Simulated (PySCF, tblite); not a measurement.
# C₄H₉BF₃N: geometry, infrared bands and NMR shifts

Aim: predict the infrared bands and NMR shifts of C₄H₉BF₃N (`C=C(C)[B@H-]([NH3+])C(F)(F)F`).

Programs: tblite 0.8.0 and PySCF 2.14.0, with density-fitted response routines of our own. Each step states its level of theory. These are calculated values for one molecule in the gas phase, unless marked as measured. Atoms count from 0, in the outputs and in this text.

### 1 The molecule as given

18 atoms, charge 0, multiplicity 1; geometry from: force field or distance geometry start.

Bonds of the start (Å): C0–C1 1.34, C1–C2 1.51, C1–B3 1.60, B3–N4 1.53, B3–C5 1.63, C5–F6 1.38, C5–F7 1.37, C5–F8 1.39, C0–H9 1.08, C0–H10 1.09, C2–H11 1.11, C2–H12 1.11, C2–H13 1.10, B3–H14 1.18, N4–H15 1.04, N4–H16 1.04, N4–H17 1.04.

### 2 Relaxing the molecule with GFN2-xTB

The job: settings as JSON, then the geometry in Å.

```
{"job": {"kind": "relax", "xc": "GFN2-xTB", "basis": "xTB"}, "charge": 0, "multiplicity": 1}
C      0.798100     1.261300     1.137800
C      0.812900     0.350200     0.150800
C      2.135500     0.042800    -0.518700
B     -0.517500    -0.413700    -0.298300
N     -1.596900     0.581400    -0.737100
C     -1.080900    -1.375100     0.886900
F     -1.562300    -0.617200     1.937500
F     -2.089400    -2.162200     0.400200
F     -0.054700    -2.194400     1.351800
H      1.691900     1.780900     1.442100
H     -0.133800     1.516700     1.652700
H      2.012700    -0.734500    -1.304900
H      2.514300     0.970200    -0.989500
H      2.867700    -0.318200     0.222200
H     -0.265600    -1.119900    -1.215300
H     -1.202100     1.217000    -1.463800
H     -2.403900     0.068300    -1.152300
H     -1.934800     1.152800     0.059600
```

Started as:

```console
$ OMP_NUM_THREADS=1 python probes_run.py task.json out
```

This one command runs all jobs of the session in turn.

The log of the run:

```text
step      E/eV     max force
  0    -856.62168    2.122
  1    -856.81889    1.023
  2    -856.89999    0.833
  3    -856.93189    0.441
  4    -856.94824    0.259
  5    -856.95691    0.246
  6    -856.96583    0.202
  7    -856.97156    0.208
  8    -856.97537    0.160
  9    -856.97870    0.145
 10    -856.98220    0.136
 11    -856.98531    0.191
 12    -856.98815    0.192
 13    -856.99097    0.138
 14    -856.99381    0.144
 15    -856.99681    0.185
 16    -857.00047    0.256
 17    -857.00491    0.256
 18    -857.00907    0.164
 19    -857.01177    0.110
 20    -857.01310    0.080
 21    -857.01381    0.069
 22    -857.01434    0.062
 23    -857.01470    0.046
 24    -857.01500    0.041
 25    -857.01534    0.055
 26    -857.01577    0.059
 27    -857.01614    0.041
 28    -857.01635    0.027
 29    -857.01649    0.030
 30    -857.01666    0.035
 31    -857.01689    0.040
 32    -857.01716    0.048
 33    -857.01742    0.043
 34    -857.01766    0.052
 35    -857.01792    0.051
 36    -857.01820    0.040
 37    -857.01846    0.038
 38    -857.01866    0.035
 39    -857.01885    0.039
 40    -857.01907    0.040
 41    -857.01934    0.046
 42    -857.01964    0.049
 43    -857.01993    0.046
 44    -857.02019    0.037
 45    -857.02042    0.033
 46    -857.02065    0.032
 47    -857.02087    0.033
 48    -857.02107    0.040
 49    -857.02127    0.041
 50    -857.02145    0.030
 51    -857.02157    0.022
 52    -857.02168    0.026
 53    -857.02182    0.033
 54    -857.02207    0.053
 55    -857.02248    0.064
 56    -857.02292    0.051
 57    -857.02327    0.050
 58    -857.02355    0.045
 59    -857.02381    0.043
 60    -857.02415    0.073
 61    -857.02463    0.054
 62    -857.02544    0.058
 63    -857.02582    0.046
 64    -857.02653    0.058
 65    -857.02734    0.085
 66    -857.02723    0.113
 67    -857.02837    0.054
 68    -857.02870    0.045
 69    -857.02959    0.088
 70    -857.03004    0.058
 71    -857.03055    0.050
 72    -857.03128    0.067
 73    -857.03192    0.070
 74    -857.03251    0.063
 75    -857.03305    0.070
 76    -857.03356    0.065
 77    -857.03409    0.079
 78    -857.03490    0.064
 79    -857.03584    0.083
 80    -857.03661    0.071
 81    -857.03774    0.089
 82    -857.03905    0.090
 83    -857.04029    0.129
 84    -857.04165    0.134
 85    -857.04368    0.091
 86    -857.04704    0.263
 87    -857.04922    0.102
 88    -857.05192    0.098
 89    -857.05454    0.410
 90    -857.05907    0.113
 91    -857.06235    0.110
 92    -857.05466    0.690
 93    -857.07158    0.117
 94    -857.07492    0.112
 95    -857.07222    0.427
 96    -857.07921    0.091
 97    -857.08061    0.098
 98    -857.08318    0.175
 99    -857.08465    0.119
100    -857.08644    0.062
101    -857.08747    0.067
102    -857.08887    0.077
103    -857.08972    0.068
104    -857.09039    0.119
105    -857.09098    0.058
106    -857.09147    0.047
107    -857.09241    0.072
108    -857.09298    0.066
109    -857.09396    0.052
110    -857.09473    0.064
111    -857.09528    0.062
112    -857.09568    0.067
113    -857.09605    0.042
114    -857.09637    0.037
115    -857.09662    0.030
116    -857.09679    0.032
117    -857.09702    0.035
118    -857.09721    0.037
119    -857.09744    0.034
120    -857.09765    0.041
121    -857.09783    0.036
122    -857.09796    0.026
123    -857.09807    0.022
124    -857.09817    0.027
125    -857.09831    0.026
126    -857.09848    0.033
127    -857.09868    0.026
128    -857.09882    0.026
129    -857.09891    0.026
130    -857.09900    0.025
131    -857.09913    0.023
132    -857.09928    0.026
133    -857.09946    0.030
134    -857.09968    0.038
135    -857.10002    0.043
136    -857.10057    0.049
137    -857.10124    0.049
138    -857.10185    0.057
139    -857.10225    0.040
140    -857.10252    0.032
141    -857.10271    0.028
142    -857.10300    0.026
143    -857.10322    0.033
144    -857.10347    0.028
145    -857.10367    0.029
146    -857.10381    0.024
147    -857.10390    0.024
148    -857.10399    0.023
149    -857.10407    0.026
150    -857.10416    0.024
151    -857.10424    0.021
152    -857.10434    0.021
153    -857.10447    0.025
154    -857.10465    0.030
155    -857.10486    0.032
156    -857.10507    0.033
157    -857.10528    0.032
158    -857.10549    0.040
159    -857.10571    0.047
160    -857.10597    0.038
161    -857.10623    0.038
162    -857.10650    0.045
163    -857.10678    0.043
164    -857.10707    0.057
165    -857.10742    0.049
166    -857.10787    0.064
167    -857.10838    0.056
168    -857.10877    0.052
169    -857.10909    0.038
170    -857.10934    0.050
171    -857.10951    0.041
172    -857.10968    0.030
173    -857.10979    0.033
174    -857.10987    0.033
175    -857.10997    0.030
176    -857.11014    0.021
177    -857.11024    0.019
178    -857.11039    0.027
179    -857.11054    0.029
180    -857.11073    0.030
181    -857.11093    0.033
182    -857.11114    0.053
183    -857.11138    0.043
184    -857.11166    0.035
185    -857.11196    0.044
186    -857.11229    0.044
187    -857.11264    0.052
188    -857.11292    0.047
189    -857.11309    0.028
190    -857.11320    0.025
191    -857.11326    0.025
192    -857.11332    0.025
193    -857.11337    0.017
194    -857.11341    0.013
195    -857.11345    0.018
196    -857.11348    0.017
197    -857.11351    0.012
198    -857.11353    0.008
```

Relaxation path: (not every step is listed)

```csv
step,energy from step 0 (eV),largest force (eV/Å)
0,0.0000,2.1220
1,-0.1972,1.0228
2,-0.2783,0.8333
3,-0.3102,0.4411
4,-0.3266,0.2594
5,-0.3352,0.2459
6,-0.3442,0.2016
7,-0.3499,0.2080
8,-0.3537,0.1604
26,-0.3941,0.0589
44,-0.3985,0.0372
62,-0.4038,0.0577
80,-0.4149,0.0706
98,-0.4615,0.1754
116,-0.4751,0.0316
134,-0.4780,0.0381
152,-0.4827,0.0212
170,-0.4877,0.0503
188,-0.4912,0.0473
193,-0.4917,0.0171
194,-0.4917,0.0131
195,-0.4918,0.0181
196,-0.4918,0.0168
197,-0.4918,0.0124
198,-0.4918,0.0085
```

Distances of close pairs at the start and the end, largest changes first:

```
  bond  before (Å)  after (Å)  change (Å)
 B3–N4       1.532      1.621      +0.089
 C5–F8       1.393      1.341      -0.052
N4–H15       1.043      1.016      -0.027
N4–H16       1.043      1.018      -0.025
C2–H11       1.112      1.089      -0.023
C2–H12       1.107      1.088      -0.019
N4–H17       1.037      1.019      -0.018
 B3–C5       1.627      1.644      +0.017
```

The next job starts from the end point, and lists it.

### 3 Vibrational analysis with GFN2-xTB

The job: settings as JSON, then the geometry in Å.

```
{"job": {"kind": "ir", "xc": "GFN2-xTB", "basis": "xTB"}, "charge": 0, "multiplicity": 1}
C      0.756818     1.750795     0.482948
C      0.811209     0.508647     0.017533
C      2.145655    -0.173079    -0.101653
B     -0.453382    -0.359026    -0.449350
N     -1.793820     0.551456    -0.406779
C     -0.824315    -1.517611     0.656146
F     -1.088844    -0.999427     1.893297
F     -1.991831    -2.161051     0.330299
F      0.076988    -2.491079     0.852895
H      1.643794     2.285934     0.785450
H     -0.160204     2.309249     0.599645
H      2.326347    -0.452007    -1.138641
H      2.956401     0.466848     0.239486
H      2.150115    -1.089199     0.485506
H     -0.359532    -0.839499    -1.527529
H     -1.700497     1.335501    -1.045596
H     -2.600290    -0.016711    -0.657533
H     -1.903372     0.896577     0.545559
```

The log of the run:

```text
mode    cm-1     km/mol
  1      28.5      0.62
  2      52.6      7.48
  3     116.6      1.89
  4     146.8      0.11
  5     165.7     17.18
  6     180.1      1.53
  7     219.9     17.55
  8     284.8      6.03
  9     289.1      2.55
 10     380.3     10.20
 11     413.6      4.95
 12     450.2      3.53
 13     482.4      4.51
 14     490.5      1.28
 15     579.9      7.86
 16     664.4      7.28
 17     694.5      9.19
 18     713.4     22.38
 19     783.1     34.42
 20     835.9     84.59
 21     869.0     14.42
 22     893.7     29.65
 23     949.3    270.14
 24     973.2      7.76
 25    1017.2     13.08
 26    1027.9    238.38
 27    1042.5     78.02
 28    1047.3     91.83
 29    1082.0     63.07
 30    1170.0     80.20
 31    1236.5      3.35
 32    1262.9    214.13
 33    1403.1      2.45
 34    1443.4      5.21
 35    1474.7     58.67
 36    1480.3      3.83
 37    1486.2     51.07
 38    1495.4     13.61
 39    1697.5      9.65
 40    2532.9    134.67
 41    3011.1     33.46
 42    3027.0     40.98
 43    3032.3     17.76
 44    3062.3     89.33
 45    3082.2     65.69
 46    3370.5     22.92
 47    3386.2     30.61
 48    3417.2     24.54
```

The strongest bands and the atoms that carry them (share of the mass-weighted mode):

```csv
cm⁻¹,km/mol,atoms
836,84.6,"B3 40 %, H17 19 %, N4 10 %"
949,270.1,"C5 60 %, F7 17 %"
1028,238.4,C5 53 %
1047,91.8,"H14 37 %, C5 20 %, H13 11 %"
1170,80.2,"C5 66 %, F8 13 %, B3 12 %"
1263,214.1,"H17 31 %, H16 30 %, H15 25 %, N4 14 %"
2533,134.7,H14 93 %
3062,89.3,H10 91 %
```

### 4 NMR shieldings: PBE0/pcSseg-1

The job, as its differences from that of step 3:

```diff
@@ -1,2 +1,2 @@
-{"job": {"kind": "ir", "xc": "GFN2-xTB", "basis": "xTB"}, "charge": 0, "multiplicity": 1}
+{"job": {"kind": "nmr", "xc": "PBE0", "basis": "pcSseg-1"}, "charge": 0, "multiplicity": 1}
 C      0.756818     1.750795     0.482948
```

With the program's defaults for keys left out, this is: GIAO PBE0/pcSseg-1 NMR shielding, non-relativistic, gas phase.

The log of the run:

```text
coarse grid: 15336 points
cycle   1  E = -536.1572821596  dE =  1.100e+00  |g| = 9.011e-01  |ddm| = 3.576e+00
cycle   2  E = -536.0645717369  dE =  9.271e-02  |g| = 1.232e+00  |ddm| = 1.305e+00
cycle   3  E = -536.3129434850  dE = -2.484e-01  |g| = 9.008e-02  |ddm| = 6.985e-01
cycle   4  E = -536.3145883979  dE = -1.645e-03  |g| = 3.446e-02  |ddm| = 1.146e-01
cycle   5  E = -536.3148510587  dE = -2.627e-04  |g| = 7.456e-03  |ddm| = 3.506e-02
cycle   6  E = -536.3148634977  dE = -1.244e-05  |g| = 2.346e-03  |ddm| = 8.977e-03
cycle   7  E = -536.3148645229  dE = -1.025e-06  |g| = 9.311e-04  |ddm| = 2.227e-03
final grid: 150192 points
cycle   8  E = -536.3809668468  dE = -7.333e-05  |g| = 9.471e-03  |ddm| = 3.573e-02
cycle   9  E = -536.3809591532  dE =  7.694e-06  |g| = 1.180e-02  |ddm| = 1.623e-02
cycle  10  E = -536.3809873588  dE = -2.821e-05  |g| = 1.069e-03  |ddm| = 8.241e-03
cycle  11  E = -536.3809875373  dE = -1.785e-07  |g| = 3.098e-04  |ddm| = 8.362e-04
cycle  12  E = -536.3809875522  dE = -1.493e-08  |g| = 1.037e-04  |ddm| = 2.556e-04
cycle  13  E = -536.3809875546  dE = -2.379e-09  |g| = 3.374e-05  |ddm| = 1.188e-04
cycle  14  E = -536.3809875548  dE = -2.610e-10  |g| = 1.041e-05  |ddm| = 3.417e-05
converged SCF energy = -536.3809875548

GIAO shielding tensors (ppm)
atom      isotropic    diamagn.    paramagn.     s11        s22        s33       span
  0 C       73.543     255.275    -181.732    -32.161    102.138    150.653    182.813
  1 C       21.672     260.759    -239.087   -103.105    -12.625    180.747    283.852
  2 C      157.833     246.755     -88.923    140.878    147.177    185.442     44.564
  3 B      119.010     185.416     -66.406    110.699    120.690    125.640     14.940
  4 N      225.595     317.815     -92.219    214.632    223.625    238.529     23.897
  5 C       41.750     248.735    -206.985     30.920     35.950     58.379     27.459
  6 F      262.542     476.133    -213.591    157.107    284.006    346.514    189.407
  7 F      252.005     474.404    -222.399    143.711    263.453    348.852    205.141
  8 F      258.468     474.143    -215.675    158.435    284.280    332.689    174.254
  9 H       26.351      31.841      -5.490     23.859     24.859     30.336      6.477
 10 H       27.289      34.368      -7.080     24.665     25.285     31.916      7.251
 11 H       29.686      29.414       0.272     25.927     28.109     35.022      9.094
 12 H       29.897      30.016      -0.119     26.122     28.525     35.043      8.921
 13 H       29.282      30.119      -0.837     24.189     30.266     33.390      9.201
 14 H       29.278      30.928      -1.650     27.173     29.363     31.298      4.124
 15 H       28.689      30.246      -1.557     22.388     24.555     39.124     16.736
 16 H       28.124      28.660      -0.537     21.005     25.742     37.625     16.619
 17 H       27.985      31.448      -3.464     23.320     24.911     35.723     12.403
```

Wall time 61 s (1 thread of Arm Neoverse N1, shared host); peak memory 0.91 GiB.

The references, computed at this level on geometries of the same kind, shield at (ppm): 1H TMS 31.72, 13C TMS 186.9, 19F CFCl3 170.9, 15N NH3 267.7, 11B BF3·OEt2 100.1. Their shielding less the atom's gives the shift. The references are single molecules in the gas phase, so shifts against H2O, NH3, PH3, H3PO4 or CFCl3 are not on the usual liquid scales and can be off by tens of ppm. Atoms listed in one row are averaged.

```
        atoms                                     environment  σ (ppm)  δ (ppm)  δ scaled to CDCl3
           C1                 fully substituted alkene carbon     21.7    165.3              159.4
           C5                                      CF3 carbon     41.7    145.2              139.8
           C0                            terminal =CH2 carbon     73.5    113.4              108.7
           C2                           allylic methyl carbon    157.8     29.1               26.5
           H9              hydrogen on a terminal =CH2 carbon    26.35     5.37               5.16
          H10              hydrogen on a terminal =CH2 carbon    27.29     4.43               4.28
H15, H16, H17  hydrogen on a donor nitrogen of a Lewis adduct    28.27     3.45                  –
          H14            hydrogen on a boron bonded to 2 C, N    29.28     2.44                  –
H11, H12, H13            hydrogen on an allylic methyl carbon    29.62     2.10               2.08
           B3                       boron bonded to 2 C, N, H    119.0    -18.9                  –
           N4                donor nitrogen of a Lewis adduct    225.6     42.1                  –
   F6, F7, F8                         fluorine of a CF3 group    257.7    -86.7                  –
```

The scaled column applies a straight-line fit of computed shieldings to shifts measured in CDCl3, and one for carbons that bear F (root-mean-square error 0.16 ppm for H, 1.9 ppm for C).

The run also stored atomic charges by several schemes (e):

```
     atoms  Mulliken    IAO  Hirshfeld  ESP fit
        C0     -0.17  -0.36      -0.14    -0.66
        C1     -0.51  -0.06      -0.06     0.25
        C2     -0.19  -0.41      -0.12    -0.54
        B3      0.29  -0.11      -0.01    -0.02
        N4     -0.37  -0.42      -0.08    -0.70
        C5      0.65   0.68       0.18     0.50
F6, F7, F8     -0.31  -0.30      -0.12    -0.22
```

Mayer bond orders: C0–C1 1.95, C1–C2 1.09, C1–B3 0.86, B3–N4 0.57, B3–C5 0.85, C5–F6 0.89, C5–F7 0.90, C5–F8 0.97.

### 5 What came out

```
                                                                 quantity                             value
                                strongest single infrared mode (GFN2-xTB)              949 cm⁻¹, 270 km/mol
                                             zero-point energy (GFN2-xTB)                     84.3 kcal/mol
                                   13C shifts against TMS (PBE0/pcSseg-1)     165.3, 145.2, 113.4, 29.1 ppm
   1H shifts against TMS (PBE0/pcSseg-1, means over atoms taken as alike)  5.37, 4.43, 3.45, 2.44, 2.10 ppm
                              11B shifts against BF3·OEt2 (PBE0/pcSseg-1)                         -18.9 ppm
                                   15N shifts against NH3 (PBE0/pcSseg-1)                          42.1 ppm
19F shifts against CFCl3 (PBE0/pcSseg-1, means over atoms taken as alike)                         -86.7 ppm
```

What this shows: The optimisation took 198 steps and gained 0.492 eV; among the close pairs (by a distance rule), B3–N4 changed most, from 1.532 to 1.621 Å. No mode is imaginary among the 48: a minimum at this level. The strongest single mode, at 949 cm⁻¹, moves mainly C5. Unscaled tight-binding wavenumbers are off by several per cent, some by more. Its intensities can rank the bands wrongly. At PBE0/pcSseg-1: Shielding is most anisotropic at C1 (span 284 ppm, paramagnetic term -239 ppm).
